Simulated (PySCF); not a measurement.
**CH₁₀Si₄: NMR shifts and electronic excitations**

Aim: predict the NMR shifts and electronic excitations of CH₁₀Si₄ (`C[SiH]1[SiH2][SiH2][SiH2]1`).

Computed with PySCF 2.14.0, with density-fitted response routines of our own, on a single molecule in the gas phase. Atoms are numbered from 0 throughout.

**1. Starting geometry**

15 atoms, charge 0, multiplicity 1; geometry from: GFN2-xTB, normal-mode sample at 600 K. It lies 2.63 eV above the xTB minimum.

Bonds of the start (Å): C0–Si1 1.86, Si1–Si2 2.24, Si2–Si3 2.50, Si3–Si4 2.33, Si4–Si1 2.46, C0–H5 1.24, C0–H6 1.31, C0–H7 1.37, Si1–H8 1.61, Si2–H9 1.43, Si2–H10 1.56, Si3–H11 1.50, Si3–H12 1.68, Si4–H13 1.54, Si4–H14 1.53.

**2. Chemical shifts: PBE0/pcSseg-1**

The job: settings as JSON, then the geometry in Å.

```
{"job": {"kind": "nmr", "xc": "PBE0", "basis": "pcSseg-1"}, "charge": 0, "multiplicity": 1}
C     -2.494242    -0.260573    -0.179840
Si    -0.808832    -0.237609     0.601775
Si     0.459488     1.593711     0.820369
Si     2.253603     0.364553    -0.408883
Si     0.963496    -1.569961    -0.461043
H     -3.038085     0.849458    -0.114581
H     -3.318008    -1.164188     0.294208
H     -2.481192    -0.529625    -1.522140
H     -1.178868    -0.498279     2.149447
H      0.832575     2.023063     2.129866
H      0.052424     3.008317     0.314885
H      2.900504     1.071495    -1.565473
H      3.445758    -0.437005     0.469562
H      0.735956    -2.383622    -1.754052
H      1.249340    -2.479909     0.740521
```

With the program's defaults for keys left out, this is: GIAO PBE0/pcSseg-1 NMR shielding, non-relativistic, gas phase.

Standard output:

```text
coarse grid: 13784 points
cycle   1  E = -1201.3536226714  dE = -3.108e-01  |g| = 2.243e-01  |ddm| = 3.430e+00
cycle   2  E = -1201.3479064837  dE =  5.716e-03  |g| = 2.598e-01  |ddm| = 4.825e-01
cycle   3  E = -1201.3672062587  dE = -1.930e-02  |g| = 4.403e-02  |ddm| = 2.892e-01
cycle   4  E = -1201.3677263910  dE = -5.201e-04  |g| = 9.764e-03  |ddm| = 6.230e-02
cycle   5  E = -1201.3677543059  dE = -2.791e-05  |g| = 3.894e-03  |ddm| = 2.769e-02
cycle   6  E = -1201.3677604009  dE = -6.095e-06  |g| = 4.569e-04  |ddm| = 8.097e-03
final grid: 112632 points
cycle   7  E = -1201.3954091201  dE = -1.061e-05  |g| = 3.414e-03  |ddm| = 1.342e-02
cycle   8  E = -1201.3954062480  dE =  2.872e-06  |g| = 4.395e-03  |ddm| = 6.682e-03
cycle   9  E = -1201.3954115840  dE = -5.336e-06  |g| = 5.269e-04  |ddm| = 4.257e-03
cycle  10  E = -1201.3954116465  dE = -6.255e-08  |g| = 6.609e-05  |ddm| = 5.485e-04
cycle  11  E = -1201.3954116478  dE = -1.309e-09  |g| = 2.222e-05  |ddm| = 1.412e-04
cycle  12  E = -1201.3954116480  dE = -1.853e-10  |g| = 4.275e-06  |ddm| = 4.185e-05
converged SCF energy = -1201.3954116480

GIAO shielding tensors (ppm)
atom      isotropic    diamagn.    paramagn.     s11        s22        s33       span
  0 C      146.252     251.522    -105.270    138.634    145.639    154.482     15.848
  1 Si     365.468     880.160    -514.692    267.605    360.695    468.104    200.499
  2 Si     418.145     880.399    -462.254    358.943    381.126    514.367    155.424
  3 Si     422.541     879.165    -456.624    310.874    422.861    533.887    223.013
  4 Si     422.428     880.448    -458.020    358.875    405.887    502.523    143.647
  5 H       26.750      25.524       1.226     22.781     25.337     32.131      9.350
  6 H       25.420      23.474       1.945     21.799     23.482     30.977      9.178
  7 H       25.278      24.933       0.345     21.913     24.370     29.550      7.637
  8 H       24.825      28.362      -3.537     21.683     24.458     28.335      6.652
  9 H       27.692      30.113      -2.421     24.896     25.257     32.922      8.027
 10 H       26.286      28.112      -1.826     23.452     24.126     31.280      7.828
 11 H       26.645      28.221      -1.576     22.921     24.318     32.696      9.775
 12 H       24.373      25.929      -1.557     20.886     23.298     28.933      8.047
 13 H       26.373      28.499      -2.126     23.302     24.040     31.776      8.474
 14 H       26.274      29.217      -2.943     23.644     24.265     30.913      7.269
```

It took 29 s on 1 thread, shared host.

The references, computed at this level on geometries of the same kind, shield at (ppm): 1H TMS 31.72, 13C TMS 186.9, 29Si TMS 349.2. Their shielding less the atom's gives the shift. The references are single molecules in the gas phase. Each atom is listed at this fixed geometry, with no averaging over motion; a spectrum would average atoms that exchange fast.

| atoms | environment | σ (ppm) | δ (ppm) |
| --- | --- | --- | --- |
| C0 |  | 146.3 | 40.7 |
| H12 | hydrogen on a silicon bonded to 2 Si, in a 4-membered ring | 24.37 | 7.34 |
| H8 | hydrogen on a silicon bonded to C, 2 Si, in a 4-membered ring | 24.83 | 6.89 |
| H7 |  | 25.28 | 6.44 |
| H6 |  | 25.42 | 6.30 |
| H14 | hydrogen on a silicon bonded to 2 Si, in a 4-membered ring | 26.27 | 5.44 |
| H10 | hydrogen on a silicon bonded to 2 Si, in a 4-membered ring | 26.29 | 5.43 |
| H13 | hydrogen on a silicon bonded to 2 Si, in a 4-membered ring | 26.37 | 5.34 |
| H11 | hydrogen on a silicon bonded to 2 Si, in a 4-membered ring | 26.65 | 5.07 |
| H5 |  | 26.75 | 4.97 |
| H9 | hydrogen on a silicon bonded to 2 Si, in a 4-membered ring | 27.69 | 4.03 |
| Si1 | silicon bonded to C, 2 Si, H, in a 4-membered ring | 365.5 | -16.3 |
| Si2 | silicon bonded to 2 Si, 2 H, in a 4-membered ring | 418.1 | -69.0 |
| Si4 | silicon bonded to 2 Si, 2 H, in a 4-membered ring | 422.4 | -73.3 |
| Si3 | silicon bonded to 2 Si, 2 H, in a 4-membered ring | 422.5 | -73.4 |

The run also stored atomic charges by several schemes (e):

| atoms | Mulliken | IAO | Hirshfeld | ESP fit |
| --- | --- | --- | --- | --- |
| C0 | -0.70 | -0.58 | -0.18 | -0.62 |
| Si1 | 0.17 | 0.34 | 0.16 | 0.31 |
| Si2 | 0.11 | 0.15 | 0.14 | 0.16 |
| Si3 | -0.01 | 0.10 | 0.13 | -0.11 |
| Si4 | 0.05 | 0.13 | 0.14 | 0.24 |

Mayer bond orders: C0–Si1 0.88, Si1–Si2 0.83, Si2–Si3 0.86, Si3–Si4 0.83, Si4–Si1 0.87.

**3. TDDFT and polarisability: wB97X-D/def2-SVPD**

Same as in step 2 but for these lines:

```diff
@@ -1,2 +1,2 @@
-{"job": {"kind": "nmr", "xc": "PBE0", "basis": "pcSseg-1"}, "charge": 0, "multiplicity": 1}
+{"job": {"kind": "uv", "xc": "wB97X-D", "basis": "def2-SVPD", "nstates": 5, "ntriplets": 2}, "charge": 0, "multiplicity": 1}
 C     -2.494242    -0.260573    -0.179840
```

Level: TDDFT wB97X-D/def2-SVPD, vertical, gas phase, core orbitals frozen in the response.

Standard output:

```text
coarse grid: 13784 points
cycle   1  E = -1201.3889342526  dE = -3.982e-01  |g| = 1.946e-01  |ddm| = 4.086e+00
cycle   2  E = -1201.4040736483  dE = -1.514e-02  |g| = 9.748e-02  |ddm| = 5.486e-01
cycle   3  E = -1201.4075590688  dE = -3.485e-03  |g| = 3.753e-02  |ddm| = 2.397e-01
cycle   4  E = -1201.4081079603  dE = -5.489e-04  |g| = 1.017e-02  |ddm| = 8.444e-02
cycle   5  E = -1201.4081456552  dE = -3.769e-05  |g| = 2.518e-03  |ddm| = 2.380e-02
cycle   6  E = -1201.4081489020  dE = -3.247e-06  |g| = 5.094e-04  |ddm| = 7.723e-03
final grid: 112632 points
cycle   7  E = -1201.5700730582  dE = -7.637e-05  |g| = 3.574e-03  |ddm| = 7.813e-02
cycle   8  E = -1201.5700769137  dE = -3.856e-06  |g| = 2.367e-03  |ddm| = 1.415e-02
cycle   9  E = -1201.5700786356  dE = -1.722e-06  |g| = 6.897e-04  |ddm| = 3.431e-03
cycle  10  E = -1201.5700789045  dE = -2.689e-07  |g| = 1.947e-04  |ddm| = 2.199e-03
cycle  11  E = -1201.5700789402  dE = -3.572e-08  |g| = 6.832e-05  |ddm| = 7.992e-04
cycle  12  E = -1201.5700789455  dE = -5.294e-09  |g| = 1.961e-05  |ddm| = 3.060e-04
cycle  13  E = -1201.5700789460  dE = -5.361e-10  |g| = 5.824e-06  |ddm| = 9.788e-05
converged SCF energy = -1201.5700789460

Static polarisability (au): isotropic 144.265, principal 116.448 151.626 164.721

Singlet excitations
state   eV       nm        f      main configurations
  1   4.2638    290.8   0.00250   H->L 0.85, H-1->L 0.12
  2   4.6404    267.2   0.00117   H-1->L 0.85, H->L 0.12
  3   5.2825    234.7   0.01162   H->L+1 0.54, H-2->L 0.36
  4   5.3210    233.0   0.00617   H-2->L 0.58, H->L+1 0.28
  5   5.7166    216.9   0.12216   H-1->L+1 0.67, H->L+1 0.14

Triplet excitations (Tamm-Dancoff, eV): 3.8618 4.1790
```

It took 41 s on 1 thread, shared host.

The orbitals next to the gap, with their largest atomic shares:

| orbital | eV | atoms |
| --- | --- | --- |
| HOMO−3 | -10.65 | C0 18 %, Si1 17 %, Si2 13 % |
| HOMO−2 | -9.72 | Si4 22 %, Si3 17 %, Si2 17 % |
| HOMO−1 | -9.14 | Si2 30 %, Si3 26 %, Si1 15 % |
| HOMO | -8.80 | Si4 31 %, Si1 23 %, Si3 15 % |
| LUMO | -0.10 | Si1 20 %, Si2 18 %, Si3 17 % |
| LUMO+1 | 0.61 | Si2 22 %, Si3 20 %, Si4 17 % |
| LUMO+2 | 1.28 | Si3 25 %, Si4 18 %, Si2 14 % |

With each of the 5 states as a Gaussian band of 0.4 eV half-width at 1/e, the curve within the window shown has maxima at 281 nm (ε 130), 218 nm (ε 5,200) L/(mol cm). Beyond the last state computed it falls off for lack of states. The curve at chosen wavelengths:

(nm, ε (L/mol/cm)): (206, 2847), (211, 4326), (217, 5191), (222, 4855), (227, 3888), (232, 2774), (238, 1673), (243, 1043), (248, 635), (254, 350), (259, 224), (264, 161), (269, 135), (275, 128), (280, 128), (285, 127), (290, 123), (296, 111), (301, 97), (306, 82), (312, 63), (317, 48), (322, 36), (327, 26), (333, 16), (338, 11)

Further results of this job:

| property | computed |
| --- | --- |
| dipole moment (D) | 1.25 |
| polarisability (Å³) | 21.38 |
| HOMO–LUMO gap (eV) | 8.70 |
| −ε(HOMO) (eV) | 8.80 |

**4. Summary of results**

| quantity | value |
| --- | --- |
| 13C shifts against TMS (PBE0/pcSseg-1) | 40.7 ppm |
| 1H shifts against TMS (PBE0/pcSseg-1) | 7.34, 6.89, 6.44, 6.30, 5.44, 5.43, 5.34, 5.07, 4.97, 4.03 ppm |
| 29Si shifts against TMS (PBE0/pcSseg-1) | -16.3, -69.0, -73.3, -73.4 ppm |
| lowest singlet (wB97X-D/def2-SVPD) | 4.26 eV (291 nm), f = 0.003 |
| brightest single state of those computed | state 5, 5.72 eV, f = 0.122 |
| lowest triplet | 3.86 eV |

**Reading.** Shifts at one fixed geometry are not the observed spectrum, which averages over the motion. At PBE0/pcSseg-1: Shielding is most anisotropic at Si3 (span 223 ppm, paramagnetic term -457 ppm). The lowest singlet, at 4.26 eV, is HOMO→LUMO 0.85, HOMO−1→LUMO 0.12 and is weak; of the 5 states computed, the strongest absorption comes from state 5 at 5.72 eV (the last computed, so partners may be missing). The lowest triplet lies 0.40 eV below the lowest singlet (triplets in Tamm-Dancoff, singlets in full TDDFT).
